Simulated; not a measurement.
# C7H7: the cost of one run

Method: the settings change from run to run; program: unnamed code, Gaussian basis.

**1. The relaxed structure**

The geometry comes from an earlier relaxation with PBE0-D4 in a triple-zeta def2 set; it is a stationary point, not always the lowest conformer.

SMILES `c1ccc[cH+]cc1`, 14 atoms, charge 1, spin multiplicity 1.

Atoms are counted from 1 here; the program's logs count them from 0.

Bond lengths: C1–C2 1.389 Å, C1–C7 1.389 Å, C1–H8 1.086 Å, C2–C3 1.389 Å, C2–H9 1.086 Å, C3–C4 1.389 Å, C3–H10 1.086 Å, C4–C5 1.389 Å, C4–H11 1.086 Å, C5–C6 1.389 Å, C5–H12 1.086 Å, C6–C7 1.389 Å, C6–H13 1.086 Å, C7–H14 1.086 Å. Angles: C2–C1–C7 128.6°, C2–C1–H8 115.7°, C7–C1–H8 115.7°, C1–C2–C3 128.6°, C1–C2–H9 115.7°, C3–C2–H9 115.7°, C2–C3–C4 128.6°, C2–C3–H10 115.7°, C4–C3–H10 115.7°, C3–C4–C5 128.6°, C3–C4–H11 115.7°, C5–C4–H11 115.7°, C4–C5–C6 128.6°, C4–C5–H12 115.7°, C6–C5–H12 115.7°, C5–C6–C7 128.6°, C5–C6–H13 115.7°, C7–C6–H13 115.7° and more.

**2. RPA/cc-pVTZ-DK**

Options: density fitting with cc-pVTZ-jkfit, finite nuclei, correlated electrons set to outside_noble_gas.

in.yaml reads:

```yaml
crystal:
  periodic: [false, false, false]
  atoms:
    - {symbol: C, position_ang: [-0.535834, -1.145821, 0.980874]}
    - {symbol: C, position_ang: [0.836068, -0.929293, 0.999802]}
    - {symbol: C, position_ang: [1.578351, -0.012866, 0.265984]}
    - {symbol: C, position_ang: [1.132116, 0.913181, -0.668173]}
    - {symbol: C, position_ang: [-0.166600, 1.151532, -1.099264]}
    - {symbol: C, position_ang: [-1.339895, 0.522828, -0.702492]}
    - {symbol: C, position_ang: [-1.504217, -0.499511, 0.223338]}
    - {symbol: H, position_ang: [-0.899275, -1.923035, 1.646131]}
    - {symbol: H, position_ang: [1.403139, -1.559684, 1.677857]}
    - {symbol: H, position_ang: [2.648914, -0.021548, 0.446373]}
    - {symbol: H, position_ang: [1.900009, 1.532595, -1.121362]}
    - {symbol: H, position_ang: [-0.279559, 1.932540, -1.844912]}
    - {symbol: H, position_ang: [-2.248707, 0.877365, -1.179019]}
    - {symbol: H, position_ang: [-2.524510, -0.838292, 0.374843]}
basis:
  gaussian: {orbitals: cc-pVTZ-DK, fitting: {mean_field: cc-pVTZ-jkfit}, nuclear_model: gaussian}
total_charge: 1
hamiltonian: {xc: {name: HF}}
correlation: {method: rpa, electrons: outside_noble_gas}
```

Started as:

```sh
> dft run in.yaml --threads 4 --pin off --events-out ev --progress --plain --max-ram 11315MiB
```

Q: Estimate wall time and peak memory on 4 threads of Arm Neoverse V2, shared host.

About 3.1 s, with a peak of 0.61 GiB.
